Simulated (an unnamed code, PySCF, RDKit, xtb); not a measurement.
# C2H7AlFIn: from the formula to a structure

Only the formula C2H7AlFIn is given. Aim: find the structure of lowest free energy at 298.15 K, then its properties.

The funnel: GFN2-xTB relaxations, single points with a density functional, relaxations at B3LYP-D3(BJ)/def2-SVP, harmonic vibrations, and a last energy at a higher level. All values are calculated.

5 further runs of the same task are left out: 2 for a known fault of the program, 3 set aside as unsound or not needed.

**1. Drawing up candidates**

A program enumerates the bonding patterns with one Lewis structure each (two rings at most, one unusual centre or charged pair), with their diastereomers. O–O, O–halogen and N–halogen bonds and N–N–N chains are not drawn. That gives 60 candidates.

c016 [CH3][In+][Al@H-]([CH3])[F]; c024 [CH3][AlH2-][In+][CH2]F; c032 [F][InH][CH2][CH2][AlH2]; c035 [CH3][In]([AlH2])[CH2]F; c045 FC[CH2][In+][AlH3-]; c047 F[CH2][AlH][CH2][InH2]; c048 C[C@H]([InH2])[AlH][F]; c072 [CH3][InH-]([CH3])[Al+][F]; c100 [CH3][AlH][C@H](F)[InH2]; c161 [CH3][InH][AlH][CH2]F; c190 C[CH2][In+][AlH2-][F]; c199 [CH3][AlH-]([CH3])[In+][F]; c211 [CH3][AlH][InH][CH2]F; c247 [CH3][In]([CH3])[AlH][F]; c255 [CH3][Al+][InH2-][CH2]F; c265 FC[CH2][InH2-][AlH+]; c274 [CH3][Al]([InH2])[CH2]F; c297 C[CH2][InH][AlH][F]; c307 C[C@H](F)[InH2-][AlH+]; c329 F[CH2][InH][CH2][AlH2]; c349 [CH3][Al+][In@H-]([CH3])[F]; c376 C[CH2][InH2-][Al+][F]; c377 C[C@H](F)[AlH][InH2]; c395 FC[CH2][InH][AlH2]; c398 C[C@H](F)[InH][AlH2]; c399 [CH3][Al-]([CH3])([F])[InH+]; c401 [CH3][In-]([CH3])([F])[AlH+]; c414 [CH3][InH][C@H](F)[AlH2]; c417 [CH3][AlH][CH2][InH][F]; c427 C[CH2][Al+][InH2-][F]; c443 F[C@H]([InH2])[CH2][AlH2]; c445 F[C@H]([AlH2])[CH2][InH2]; c448 C[C@H](F)[Al+][InH3-]; c451 C[CH2][Al@H-]([F])[InH+]; c490 [CH3][Al@H-]([InH+])[CH2]F; c492 C[C@](F)([AlH2])[InH2]; c518 FC[CH2][AlH][InH2]; c539 [CH3][In@H-]([AlH+])[CH2]F; c554 C[C@H](F)[In+][AlH3-]; c556 [CH2+][Al@-]([CH3])([F])[InH2]; and 20 more.

Candidates are built by distance geometry, with a force field where one applies, in up to four conformers (letters a to d). 7 starts with atoms placed at random are added, to find patterns that the rules miss.

**2. First filter: tight binding**

All 96 starts are relaxed the same way. One of them, c912 (atoms placed at random), in full:

start.xyz reads:

```xyz
12
c912
C      2.220490    -1.659980    -0.086760
C      0.557950    -0.999040    -1.317670
Al    -0.297380    -1.601380     0.641410
F     -0.622320     1.920680     0.927380
In     0.379100     1.906010    -0.545700
H      2.108730     1.347410     0.718970
H      0.121740     0.192430    -0.479330
H     -0.413110    -0.303930    -1.879480
H     -1.983850    -1.368960     0.073490
H     -0.973210    -1.111090    -0.523620
H     -1.499800    -1.822930     1.271650
H      0.253380     1.724070     1.002660
```

Command:

```
$ xtb start.xyz --gfn 2 --opt
```

Log, shortened:

```text
* xtb version 6.7.1
[...]
          :  # basis functions                  39          :
[...]
          :  # electrons                        28          :
[...]
          :  Hamiltonian                  GFN2-xTB          :
[...]
          :  net charge                          0          :
          :  unpaired electrons                  0          :
[...]
   *** convergence criteria satisfied after 32 iterations ***
[...]
   *** GEOMETRY OPTIMIZATION CONVERGED AFTER 104 ITERATIONS ***
[...]
   *** convergence criteria satisfied after 3 iterations ***
[...]
         ::                     SUMMARY                     ::
         :::::::::::::::::::::::::::::::::::::::::::::::::::::
         :: total energy             -14.946285301333 Eh    ::
         :: gradient norm              0.000957647791 Eh/a0 ::
         :: HOMO-LUMO gap              3.267115128066 eV    ::
         ::.................................................::
         :: SCC energy               -15.092216064203 Eh    ::
         :: -> isotropic ES            0.056659928113 Eh    ::
         :: -> anisotropic ES          0.010763696097 Eh    ::
         :: -> anisotropic XC          0.012464616695 Eh    ::
         :: -> dispersion             -0.009176436469 Eh    ::
         :: repulsion energy           0.145930762870 Eh    ::
         :: add. restraining           0.000000000000 Eh    ::
         :: total charge               0.000000000000 e     ::
         :::::::::::::::::::::::::::::::::::::::::::::::::::::
[...]
        14        2.0000           -0.3530469              -9.6069 (HOMO)
        15                         -0.2329826              -6.3398 (LUMO)
[...]
          | TOTAL ENERGY              -14.946285301333 Eh   |
          | GRADIENT NORM               0.000957647791 Eh/α |
          | HOMO-LUMO GAP               3.267115128066 eV   |
           -------------------------------------------------
[...]
```

**3. The minima found**

73 of the 96 relaxations converged; 22 ended on a minimum already found. 51 distinct structures remain, the lowest 22 here:

```csv
label,start,SMILES after,spin,energy (kcal/mol),note
c929b,drawn,[CH3][CH2][AlH2]([F])[In] ‡,singlet,0.0,bonds changed
c929a,drawn,[CH3][CH2][AlH2]([F])[In] ‡,singlet,0.7,bonds changed
c708a,drawn,[CH3][CH2][AlH2]1[F][In]1 ‡,singlet,1.2,bonds changed
c580b,drawn,[CH3][CH2][AlH2]([F])[In] ‡,singlet,1.5,bonds changed
c580a,drawn,[CH3][CH2][AlH2]([F])[In] ‡,singlet,1.7,bonds changed
c451a,drawn,[CH3][CH2][AlH2]([F])[In] ‡,singlet,3.4,bonds changed
c757b,drawn,[CH3][AlH]1([CH3])[F][In]1 ‡,singlet,12.2,bonds changed
c418,random,[CH2][CH2].[F][AlH3][In] ‡,singlet,13.3,fell apart
c417a,drawn,[CH3][AlH]1([CH3])[F][In]1 ‡,singlet,14.7,bonds changed
c889a,drawn,[CH3][AlH]([CH3])([F])[In] ‡,singlet,16.7,bonds changed
c636a,drawn,[CH3][AlH]([CH3])([F])[In] ‡,singlet,17.7,bonds changed
c190a,drawn,[CH3][CH2][In][AlH2][F] ‡,singlet,29.5,
c016a,drawn,[CH3][In][AlH]([CH3])[F] ‡,singlet,37.3,
c912,random,[CH2][CH][AlH2]([F])[In].[H][H] ‡,singlet,41.4,fell apart
c934,random,[CH2][CH][AlH2]([F])[In].[H][H] ‡,singlet,41.5,fell apart
c398a,drawn,[CH3][CH]([F])[AlH3][In] ‡,singlet,47.9,bonds changed
c870a,drawn,[CH3][CH]([F])[AlH3][In] ‡,singlet,48.0,bonds changed
c736b,drawn,[F][CH2][CH2][AlH3][In] ‡,singlet,50.5,bonds changed
c274a,drawn,[CH3][AlH2]([In])[CH2][F] ‡,singlet,62.4,bonds changed
c169,random and drawn,[CH3][In]1[CH2][AlH2]1[F] ‡,singlet,62.5,
c395a,drawn,[In][AlH3]1[CH2][CH2][F]1 ‡,singlet,62.5,bonds changed
c518b,drawn,[F][CH2][CH2][AlH3][In] ‡,singlet,62.8,bonds changed
```

‡ marks the bonded skeleton alone, with all bonds drawn single: no Lewis structure was assigned that passes a check against the bond lengths.

**4. Single points on the low minima**

A choice of the minima (the low ones first, few conformers of a pattern, up to a cap) and the lowest that fell apart get a single point at r2SCAN-D4/def2-SVP on the tight-binding geometry, and one at HF/STO-3G for comparison. The lowest singlets are also tried as triplets at the same geometry (label ending in t). Within 30 kcal/mol but not screened, among others: c580b, c580a, c451a. The first, c929b:

input.yaml reads:

```yaml
crystal:
  periodic: [false, false, false]
  atoms:
    - {symbol: C, position_ang: [-0.001465, -1.133581, -1.333305]}
    - {symbol: C, position_ang: [0.651283, -0.233583, -0.269720]}
    - {symbol: Al, position_ang: [-0.884149, 0.703204, 0.569774]}
    - {symbol: F, position_ang: [-0.700658, 2.245869, 1.361465]}
    - {symbol: In, position_ang: [-3.134512, 1.965792, 1.888434]}
    - {symbol: H, position_ang: [-0.796833, -1.726829, -0.878856]}
    - {symbol: H, position_ang: [0.711874, -1.815684, -1.800053]}
    - {symbol: H, position_ang: [-0.457358, -0.527971, -2.116594]}
    - {symbol: H, position_ang: [1.450466, 0.350656, -0.746276]}
    - {symbol: H, position_ang: [1.166145, -0.884494, 0.453853]}
    - {symbol: H, position_ang: [-1.605994, -0.089678, 1.841853]}
    - {symbol: H, position_ang: [-2.185004, 1.094946, -0.368358]}
basis:
  gaussian: {orbitals: def2-SVP}
hamiltonian: {xc: {name: r2SCAN}, dispersion: d4}
scf: {lower_state_search: off}
```

Command:

```
$ dft run input.yaml --threads 2 --pin off --max-ram 4350MiB --events-out events.jsonl --progress --plain --runs-dir runs
```

Log, shortened:

```text
Warning: RAYON_NUM_THREADS=2 ignored (pool sized by the plan → 2); use --threads N
Functional definition: r2SCAN
  name "r2SCAN"
[...]
1379 factors; their error is unknown
[...]
mean field -16671.13664567 eV, -612.6529716261 hartree, gradient 6.4e-6 eV, S^2 0.000000; 0 other end points of the search recorded, 0 dependent functions left out
reference -16671.13666022 eV, -612.6529721609 hartree; 31, 31 occupied and 90, 90 virtual orbitals, 1379 factors
Total energy: -16671.20285290 eV, -612.6554046970 hartree
Checks for a lower state left out: stability, starts, cluster_reference, orbital_swaps, neighbouring_geometries, increment
```

Wall time 4.5 s (2 threads of Intel Xeon at 2.50GHz (Skylake/Cascade Lake), shared host).

Relative energies in kcal/mol, each column from its lowest structure that stays in one piece:

```csv
label,SMILES,spin,GFN2-xTB,HF/STO-3G,r2SCAN-D4/def2-SVP
c757b,[CH3][AlH]1([CH3])[F][In]1 ‡,singlet,12.2,2.1,0.0
c417a,[CH3][AlH]1([CH3])[F][In]1 ‡,singlet,14.7,0.0,5.0
c636a,[CH3][AlH]([CH3])([F])[In] ‡,singlet,17.7,33.9,9.2
c929a,[CH3][CH2][AlH2]([F])[In] ‡,singlet,0.7,19.8,9.4
c889a,[CH3][AlH]([CH3])([F])[In] ‡,singlet,16.7,34.2,10.2
c929b,[CH3][CH2][AlH2]([F])[In] ‡,singlet,0.0,22.1,10.6
c708a,[CH3][CH2][AlH2]1[F][In]1 ‡,singlet,1.2,11.8,10.9
c190a,[CH3][CH2][In][AlH2][F] ‡,singlet,29.5,28.3,38.0
c418,[CH2][CH2].[F][AlH3][In] ‡,singlet,13.3,85.6,45.3
c757bt,[CH3][AlH]1([CH3])[F][In]1 ‡,triplet,–,–,89.3
c636at,[CH3][AlH]([CH3])([F])[In] ‡,triplet,–,–,101.3
```

‡ marks the bonded skeleton alone, with all bonds drawn single: no Lewis structure was assigned that passes a check against the bond lengths.

Measured from c757b, GFN2-xTB misplaces c929b by 23 kcal/mol against r2SCAN-D4/def2-SVP, so minima dropped on its energies alone could hide the lowest isomer.

(Part 1 of 3 ends here.)
